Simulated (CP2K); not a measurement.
# CH4F2SSn (SMILES F[CH](F)[SnH2][SH]): GFN1-xTB

Aim: the energy change on altering one bond length of CH4F2SSn at GFN1-xTB, from 2 runs. 

The results are computed with CP2K 2026.2.

2 further runs of the same task are left out: 1 that didn't finish, 1 set aside as unsound or not needed.

### 1 The molecule

The species is CH4F2SSn (9 atoms), meant as a singlet with charge 0. SMILES: `F[CH](F)[SnH2][SH]`. Geometry: a GFN2-xTB relaxation, a rough one for these elements and not checked as a minimum. This is one conformer, not always the lowest.

Bond lengths: F1–C2 1.353 Å, C2–F3 1.349 Å, C2–Sn4 2.269 Å, Sn4–S5 2.397 Å, C2–H6 1.094 Å, Sn4–H7 1.700 Å, Sn4–H8 1.708 Å, S5–H9 1.326 Å. Some angles: F1–C2–F3 106.5°, F1–C2–Sn4 110.5°, F3–C2–Sn4 111.1°, C2–Sn4–S5 109.2°, F1–C2–H6 107.8°, F3–C2–H6 107.9°, Sn4–C2–H6 112.8°, C2–Sn4–H7 109.0°, C2–Sn4–H8 107.7°, S5–Sn4–H7 110.9°.

### 2 Energy and gradient at GFN1-xTB

run.inp

```
&GLOBAL
 PROJECT_NAME run
 RUN_TYPE ENERGY_FORCE
 PRINT_LEVEL MEDIUM
&END

&FORCE_EVAL
 METHOD QS
 &DFT
  &QS
   METHOD XTB
   EPS_DEFAULT 1.0E-10
   &XTB
    GFN_TYPE 1
    CHECK_ATOMIC_CHARGES F
   &END
  &END
  &POISSON
   PERIODIC NONE
   POISSON_SOLVER ANALYTIC
  &END
  &SCF
   SCF_GUESS ATOMIC
   EPS_SCF 1.0E-06
   MAX_SCF 150
   ADDED_MOS 2
   &DIAGONALIZATION
    ALGORITHM STANDARD
   &END
   &MIXING
    METHOD BROYDEN_MIXING
    ALPHA 0.4
    NBUFFER 8
   &END
   &SMEAR ON
    METHOD FERMI_DIRAC
    ELECTRONIC_TEMPERATURE [K] 300
   &END
  &END
  &PRINT
   &MOMENTS
    PERIODIC F
    REFERENCE COM
    MAX_MOMENT 1
   &END
   &MO ON
    ENERGIES T
    OCCUPATION_NUMBERS T
    NDIGITS 6
    &EACH
     QS_SCF 0
    &END
    ADD_LAST NUMERIC
   &END
   &HIRSHFELD OFF
   &END
  &END
 &END
 &SUBSYS
  &CELL
   ABC 11.8 11.9 12.1
   PERIODIC NONE
  &END
  &COORD
   F     -0.890440     0.459460     1.749640
   C      0.357180     0.341990     1.239400
   F      0.851040     1.593550     1.145780
   Sn     0.294410    -0.666930    -0.792450
   S     -1.394580     0.374270    -2.136530
   H      0.964350    -0.206220     1.965340
   H      1.822350    -0.531680    -1.526210
   H     -0.015570    -2.326940    -0.537660
   H     -1.988730     0.962500    -1.107300
  &END
  &TOPOLOGY
   &CENTER_COORDINATES
   &END
  &END
 &END
 &PRINT
  &FORCES ON
  &END
 &END
&END
```

On the command line:

```console
$ OMP_NUM_THREADS=1 cp2k.psmp -i run.inp > run.out 2>&1
```

Output:

```text
CP2K| version string:                                       CP2K version 2026.2
[...]
 GLOBAL| Method name                                                        CP2K
[...]
 GLOBAL| Run type                                                   ENERGY_FORCE
[...]
                             - Atoms:                                          9
[...]
                             - Spherical basis functions:                     38
[...]
 Number of electrons:                                                         32
[...]
     1 NoMix/Diag. 0.40E+00    0.0     0.80122955       -20.5956913180 -2.06E+01
[...]
    36 Broy./Diag. 0.40E+00    0.0     0.00000077       -20.7416694839  4.10E-07
  *** SCF run converged in    36 steps ***
[...]
  Fermi energy:                                                -0.28982932170504
[...]
 TB_DIPOLE| Moment [Debye]          0.87142416      -2.26590242      -1.04098578
 TB_DIPOLE| Derivative [a.u.]       0.00000000       0.00000000       0.00000000
[...]
 ENERGY| Total FORCE_EVAL ( QS ) energy [hartree]            -20.741669049435359
 FORCES| Atomic forces [hartree/bohr]
 FORCES|   Atom     x               y               z               |f|
 FORCES|      1  2.41116119E-03 -3.20877336E-03 -2.44437650E-03   4.69945754E-03
 FORCES|      2 -3.35958373E-03 -9.59009653E-04 -8.36119316E-03   9.06179085E-03
 FORCES|      3  1.40977808E-03 -2.96709944E-03 -1.79622323E-03   3.74400470E-03
 FORCES|      4 -5.26750841E-03  8.11885612E-03  7.48565263E-03   1.22350915E-02
 FORCES|      5  4.16366684E-03 -1.43528272E-03  8.52218780E-03   9.59290586E-03
 FORCES|      6  2.22075961E-04  5.18041524E-04  1.64828948E-03   1.74199396E-03
 FORCES|      7 -2.82537837E-03 -7.53923257E-04  4.04190258E-04   2.95203878E-03
 FORCES|      8  1.07022779E-03  3.14033332E-03 -1.24135636E-03   3.54232219E-03
 FORCES|      9  2.17556067E-03 -2.45314254E-03 -4.21717092E-03   5.34186326E-03
 FORCES| Sum    -2.55004351E-16 -3.29597460E-17  2.34187669E-17
 FORCES| Total atomic force                                       2.58189858E-16
[...]
```

Run time: 0.3 s. Hardware: 1 thread of Arm Neoverse V2, shared host.

### 3 The distorted shape at the same level

molecule.inp

```
&GLOBAL
    PROJECT molecule
    RUN_TYPE ENERGY_FORCE
    PRINT_LEVEL MEDIUM
&END GLOBAL
&FORCE_EVAL
    METHOD Quickstep
    &DFT
        &QS
            METHOD XTB
            EPS_DEFAULT 1.0E-10
            &XTB
                GFN_TYPE 1
                CHECK_ATOMIC_CHARGES F
            &END XTB
        &END QS
        &POISSON
            PERIODIC NONE
            POISSON_SOLVER ANALYTIC
        &END POISSON
        &SCF
            SCF_GUESS ATOMIC
            EPS_SCF 1.0E-06
            MAX_SCF 150
            ADDED_MOS 2
            &DIAGONALIZATION
                ALGORITHM STANDARD
            &END DIAGONALIZATION
            &MIXING
                METHOD BROYDEN_MIXING
                ALPHA 0.4
                NBUFFER 8
            &END MIXING
            &SMEAR ON
                METHOD FERMI_DIRAC
                ELECTRONIC_TEMPERATURE [K] 300
            &END SMEAR
        &END SCF
        &PRINT
            &MOMENTS
                PERIODIC F
                REFERENCE COM
                MAX_MOMENT 1
            &END MOMENTS
            &MO ON
                ENERGIES T
                OCCUPATION_NUMBERS T
                NDIGITS 6
                &EACH
                    QS_SCF 0
                &END EACH
                ADD_LAST NUMERIC
            &END MO
            &HIRSHFELD OFF
            &END HIRSHFELD
        &END PRINT
    &END DFT
    &SUBSYS
        &CELL
            ABC 11.8 11.8 12.1
            PERIODIC NONE
        &END CELL
        &COORD
            F     -0.921444     0.293425     1.775124
            C      0.326176     0.175955     1.264884
            F      0.820036     1.427515     1.171264
            Sn     0.263406    -0.832965    -0.766966
            S     -1.425584     0.208235    -2.111046
            H      0.933346    -0.372255     1.990824
            H      1.791346    -0.697715    -1.500726
            H     -0.015570    -2.326940    -0.537660
            H     -2.019734     0.796465    -1.081816
        &END COORD
        &TOPOLOGY
            &CENTER_COORDINATES
            &END CENTER_COORDINATES
        &END TOPOLOGY
    &END SUBSYS
    &PRINT
        &FORCES ON
        &END FORCES
    &END PRINT
&END FORCE_EVAL
```

On the command line:

```console
$ OMP_NUM_THREADS=1 cp2k.psmp -i molecule.inp > molecule.out 2>&1
```

Output:

```text
CP2K| version string:                                       CP2K version 2026.2
[...]
 GLOBAL| Method name                                                        CP2K
[...]
 GLOBAL| Run type                                                   ENERGY_FORCE
[...]
                             - Atoms:                                          9
[...]
                             - Spherical basis functions:                     38
[...]
 Number of electrons:                                                         32
[...]
     1 NoMix/Diag. 0.40E+00    0.0     0.74905680       -20.5940336184 -2.06E+01
[...]
    34 Broy./Diag. 0.40E+00    0.0     0.00000096       -20.7348887349 -8.80E-07
  *** SCF run converged in    34 steps ***
[...]
  Fermi energy:                                                -0.27875834707563
[...]
 TB_DIPOLE| Moment [Debye]          0.80534073      -2.65768007      -1.05305328
 TB_DIPOLE| Derivative [a.u.]       0.00000000       0.00000000       0.00000000
[...]
 ENERGY| Total FORCE_EVAL ( QS ) energy [hartree]            -20.734889110645284
 FORCES| Atomic forces [hartree/bohr]
 FORCES|   Atom     x               y               z               |f|
 FORCES|      1  1.43698606E-03 -3.20620241E-03 -1.68508348E-03   3.89668695E-03
 FORCES|      2 -2.64591814E-03 -2.27155346E-03 -1.22896503E-02   1.27748323E-02
 FORCES|      3  1.82502461E-03 -1.74723697E-03 -9.11345984E-04   2.68590829E-03
 FORCES|      4  6.90906308E-03  6.35248539E-02 -1.41693939E-03   6.39151776E-02
 FORCES|      5  5.35363571E-03 -2.17261834E-03  9.63628930E-03   1.12356467E-02
 FORCES|      6  2.50171315E-04  6.04512505E-04  2.07450954E-03   2.17522663E-03
 FORCES|      7 -5.59294747E-03 -3.01027928E-04  1.86022307E-03   5.90187336E-03
 FORCES|      8 -9.73912108E-03 -5.21034730E-02  7.00966752E-03   5.34673528E-02
 FORCES|      9  2.20310592E-03 -2.32725432E-03 -4.27767031E-03   5.34492766E-03
 FORCES| Sum    -4.11996826E-17 -2.05131051E-16 -1.56992475E-16
 FORCES| Total atomic force                                       2.61577520E-16
[...]
```

It took 0.3 s on 1 thread of Arm Neoverse V2, shared host.

### 4 Results

Level: GFN1-xTB.

```
                                                          quantity         value
                                         first shape: total energy  -20.74167 Eh
            first shape: dipole moment (from atomic charges alone)        2.64 D
                                          first shape: HOMO energy     -11.57 eV
                                          first shape: LUMO energy      -7.01 eV
                                        first shape: HOMO–LUMO gap       4.56 eV
                                    first shape: dispersion energy  -7.80 kJ/mol
                             first shape: largest force on an atom    0.629 eV/Å
                                     distorted shape: total energy  -20.73489 Eh
        distorted shape: dipole moment (from atomic charges alone)        2.97 D
                                      distorted shape: HOMO energy     -11.52 eV
                                      distorted shape: LUMO energy      -6.71 eV
                                    distorted shape: HOMO–LUMO gap       4.82 eV
                                distorted shape: dispersion energy  -7.83 kJ/mol
                         distorted shape: largest force on an atom    3.287 eV/Å
energy change with the Sn4–H8 bond shortened from 1.708 to 1.537 Å      0.184 eV
```

In words: With the Sn4–H8 bond shortened from 1.708 to 1.537 Å the energy rises by 0.18 eV (17.8 kJ/mol). The first shape isn't relaxed at this level, so the change isn't measured from a minimum. The largest force (first shape) is 0.63 eV/Å: the shape isn't a stationary point for this species at this level. The dipole (first shape) comes from point charges on the atoms alone, without atomic dipoles, so it is partial. The dipole (distorted shape) comes from point charges on the atoms alone, without atomic dipoles, so it is partial.
